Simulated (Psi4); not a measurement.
# One shape, several levels: ZnH2S (SMILES [SH][ZnH])

Aim: a comparison of 3 runs (UBB1K/cc-pVDZ, CEPA(3)/6-31G*, QCISD/6-31G*) of ZnH2S. 

The calculation is run with Psi4 1.11.

2 further runs of the same task are left out: 2 that didn't finish.

**1. The system as given**

The species is ZnH2S (4 atoms), meant as a singlet with charge 0. SMILES: `[SH][ZnH]`. Geometry: relaxed at PBE0-D4/def2-TZVP.

Bond lengths: S1–Zn2 2.172 Å, S1–H3 1.345 Å, Zn2–H4 1.532 Å. Angles: S1–Zn2–H4 179.1°, Zn2–S1–H3 92.7°.

**2. The energy at UBB1K/cc-pVDZ (ZORA, density fitting, IEF-PCM water) (run 1)**

Input file run.py:

```python
import psi4

psi4.set_memory(1600000000)
psi4.set_num_threads(1)
psi4.set_output_file('h2szn.out', False)

geom = psi4.geometry("""
0 1
S
Zn 1 2.172288
H 1 1.344944 2 92.70208
H 2 1.531513 3 149.86824 1 179.9952
symmetry c1
no_reorient
no_com
""")

psi4.set_options({
    'basis': 'cc-pVDZ',
    'reference': 'uks',
    'scf_type': 'disk_df',
    'relativistic': 'zora',
    'pcm': True,
})
psi4.pcm_helper("""
  Units = Angstrom
  Medium {
    SolverType = IEFPCM
    Solvent = Water
  }
  Cavity {
    Type = GePol
    RadiiSet = UFF
    Scaling = False
    Area = 0.5
    Mode = Implicit
  }
""")

e_tot = psi4.energy("BB1K")
print(f'total energy {e_tot:.8f} hartree = {e_tot * 27.211386:.5f} eV')
```

Run with:

```sh
$ python run.py
```

h2szn.out:

```text
[...]
  Running in c1 symmetry.
[...]
  Nuclear repulsion =  142.095403963268012
[...]
  Multiplicity = 1
[...]
  Nalpha       = 24
  Nbeta        = 24
[...]
    Number of basis functions: 71
[...]
   @DF-UKS iter   1: -2202.11880127741642   -7.50087e-01   5.36914e-02 ADIIS/DIIS
[...]
   @DF-UKS iter   9: -2204.58165942419146   -4.34079e-08   9.29546e-07 DIIS
[...]
   @S^2 Observed:               -3.552713679E-15
[...]
    Orbital Energies [Eh]
    ---------------------
    Alpha Occupied:
       1A   -357.444359     2A    -90.322819     3A    -43.833117
       4A    -38.073322     5A    -38.073049     6A    -38.071479
       7A     -8.235013     8A     -6.078217     9A     -6.074411
      10A     -6.071735    11A     -5.148769    12A     -3.390629
      13A     -3.390164    14A     -3.389599    15A     -0.752232
      16A     -0.535765    17A     -0.524478    18A     -0.523666
      19A     -0.520381    20A     -0.520341    21A     -0.406875
      22A     -0.333260    23A     -0.299316    24A     -0.272129
    Alpha Virtual:
      25A      0.047618    26A      0.049564    27A      0.055937
[...]
  @DF-UKS Final Energy: -2204.58165942419146
   => Energetics <=
    Nuclear Repulsion Energy =            142.0954039632680121
    One-Electron Energy =               -3343.1487123674114628
    Two-Electron Energy =                1054.4907163821853828
    DFT Exchange-Correlation Energy =     -57.9494016881603713
    Empirical Dispersion Energy =           0.0000000000000000
    VV10 Nonlocal Energy =                  0.0000000000000000
    PCM Polarization Energy =              -0.0696657140728453
    Total Energy =                      -2204.5816594241914572
[...]
 Multipole Moments:
 ------------------------------------------------------------------------------------
     Multipole            Electronic (a.u.)      Nuclear  (a.u.)        Total (a.u.)
 ------------------------------------------------------------------------------------
 L = 1.  Multiply by 2.5417464519 to convert [e a0] to [Debye]
 Dipole X            :         -0.0001319            0.0000616           -0.0000703
 Dipole Y            :         -0.8287946            1.2622453            0.4334506
 Dipole Z            :          2.7568050           -2.0154344            0.7413707
 Magnitude           :                                                    0.8587840
[...]
```

On the terminal:

```text
total energy -2204.58165942 hartree = -59989.72250 eV
```

It took 34 s on 1 thread of Intel Xeon Platinum 8488C (Sapphire Rapids), shared host; peak memory 1.6 GiB.

**3. A single-point energy at CEPA(3)/6-31G(d) (density fitting, Cartesian functions) (run 2)**

Input file h2szn.in:

```
memory 1600 MB

molecule m {
  0 1
  S     -0.078900    -1.468800     0.308900
  Zn    -0.340600     0.563600    -0.412000
  H      1.019100    -1.144800     1.014800
  H     -0.544000     1.989700    -0.932000
  symmetry c1
}

set basis 6-31G*
set scf_type df
set freeze_core true

energy('cepa(3)')
```

Run with:

```sh
$ psi4 -n 1 h2szn.in h2szn.out
```

h2szn.out:

```text
[...]
  Running in c1 symmetry.
[...]
  Nuclear repulsion =  142.095423397172056
[...]
  Multiplicity = 1
[...]
  Nalpha       = 24
  Nbeta        = 24
[...]
    Number of basis functions: 62
[...]
   @DF-RHF iter   1: -2174.17931559914950   -1.93551e+00   4.78980e-02 ADIIS/DIIS
[...]
   @DF-RHF iter  13: -2176.17759709272923   -4.54747e-13   3.81006e-09 DIIS
[...]
    Orbital Energies [Eh]
    ---------------------
    Doubly Occupied:
       1A   -353.328409     2A    -91.916620     3A    -44.407328
       4A    -38.975284     5A    -38.974931     6A    -38.972603
       7A     -8.931233     8A     -6.614197     9A     -6.612617
      10A     -6.610781    11A     -5.670165    12A     -3.876330
      13A     -3.875399    14A     -3.875033    15A     -0.943455
      16A     -0.801363    17A     -0.801318    18A     -0.799189
      19A     -0.798563    20A     -0.787581    21A     -0.528224
      22A     -0.461829    23A     -0.401191    24A     -0.365021
[...]
  @DF-RHF Final Energy: -2176.17759709272923
   => Energetics <=
    Nuclear Repulsion Energy =            142.0954233971720555
    One-Electron Energy =               -3317.8887120817180403
    Two-Electron Energy =                 999.6156915918166987
    Total Energy =                      -2176.1775970927292292
[...]
 Multipole Moments:
 ------------------------------------------------------------------------------------
     Multipole            Electronic (a.u.)      Nuclear  (a.u.)        Total (a.u.)
 ------------------------------------------------------------------------------------
 L = 1.  Multiply by 2.5417464519 to convert [e a0] to [Debye]
 Dipole X            :         -1.0490564            1.2672240            0.2181675
 Dipole Y            :          2.1966863           -1.5254822            0.6712042
 Dipole Z            :         -1.3311252            1.3123578           -0.0187673
 Magnitude           :                                                    0.7060201
[...]
      * SCS-MP2 total energy:                -2176.543811743902
[...]
      * MP2 total energy:                    -2176.571003509341
[...]
```

Wall time 5.7 s (1 thread of Intel Xeon Platinum 8488C (Sapphire Rapids), shared host); peak memory 0.29 GiB.

**4. The energy at QCISD/6-31G(d) (density fitting, Cartesian functions) (run 3)**

Input file input.dat:

```
memory 1.6 GB

molecule m {
  0 1
  S     -0.078900    -1.468800     0.308900
  Zn    -0.340600     0.563600    -0.412000
  H      1.019100    -1.144800     1.014800
  H     -0.544000     1.989700    -0.932000
}

set scf_type df
set freeze_core true

result, w = energy('qcisd/6-31G*', return_wfn=True)
```

Run with:

```sh
$ psi4 -n 1 input.dat output.dat
```

output.dat:

```text
[...]
  Running in c1 symmetry.
[...]
  Nuclear repulsion =  142.095423397172056
[...]
  Multiplicity = 1
[...]
  Nalpha       = 24
  Nbeta        = 24
[...]
    Number of basis functions: 62
[...]
   @DF-RHF iter   1: -2174.17931559914950   -1.93551e+00   4.78980e-02 DIIS/ADIIS
[...]
   @DF-RHF iter  13: -2176.17759709272923   -4.54747e-13   3.81006e-09 DIIS
[...]
    Orbital Energies [Eh]
    ---------------------
    Doubly Occupied:
       1A   -353.328409     2A    -91.916620     3A    -44.407328
       4A    -38.975284     5A    -38.974931     6A    -38.972603
       7A     -8.931233     8A     -6.614197     9A     -6.612617
      10A     -6.610781    11A     -5.670165    12A     -3.876330
      13A     -3.875399    14A     -3.875033    15A     -0.943455
      16A     -0.801363    17A     -0.801318    18A     -0.799189
      19A     -0.798563    20A     -0.787581    21A     -0.528224
      22A     -0.461829    23A     -0.401191    24A     -0.365021
[...]
  @DF-RHF Final Energy: -2176.17759709272923
   => Energetics <=
    Nuclear Repulsion Energy =            142.0954233971720555
    One-Electron Energy =               -3317.8887120817180403
    Two-Electron Energy =                 999.6156915918166987
    Total Energy =                      -2176.1775970927292292
[...]
 Multipole Moments:
 ------------------------------------------------------------------------------------
     Multipole            Electronic (a.u.)      Nuclear  (a.u.)        Total (a.u.)
 ------------------------------------------------------------------------------------
 L = 1.  Multiply by 2.5417464519 to convert [e a0] to [Debye]
 Dipole X            :         -1.0490564            1.2672240            0.2181675
 Dipole Y            :          2.1966863           -1.5254822            0.6712042
 Dipole Z            :         -1.3311252            1.3123578           -0.0187673
 Magnitude           :                                                    0.7060201
[...]
      * MP2 total energy:                  -2176.571003509341
[...]
      * MP3 total energy:                  -2176.551769065491
[...]
      * QCISD total energy:                -2176.571806537437
[...]
```

It took 6.9 s on 1 thread of Intel Xeon Platinum 8488C (Sapphire Rapids), shared host; peak memory 0.29 GiB.

**5. The series**

| run | level | radii | integrals | energy (Eh) | HOMO energy (eV) | LUMO energy (eV) | HOMO–LUMO gap (eV) | wall time |
| --- | --- | --- | --- | --- | --- | --- | --- | --- |
| 1 | UBB1K/cc-pVDZ (ZORA, density fitting, IEF-PCM water) | UFF | disk_df | -2204.581659 | -7.41 | 1.30 | 8.70 | 34 s |
| 2 | CEPA(3)/6-31G* (density fitting, Cartesian functions) | – | df | -2176.566112 | -9.93 | 1.51 | 11.45 | 5.7 s |
| 3 | QCISD/6-31G* (density fitting, Cartesian functions) | – | df | -2176.571807 | -9.93 | 1.51 | 11.45 | 6.9 s |

**6. Outcome**

| quantity | value |
| --- | --- |
| run 3: total energy | -2176.57181 Eh |
| run 3: HOMO energy (Hartree–Fock orbitals) | -9.93 eV |
| run 3: LUMO energy (Hartree–Fock orbitals) | 1.51 eV |
| run 3: HOMO–LUMO gap (Hartree–Fock orbitals) | 11.45 eV |
| run 3: correlation energy (14 core orbitals frozen) | -394.2 mEh |
| run 3: T1 diagnostic | 0.018 |

Some runs of one species differ in core potentials or relativity; totals across that change don't compare. All runs together took 47 s, the longest 34 s.
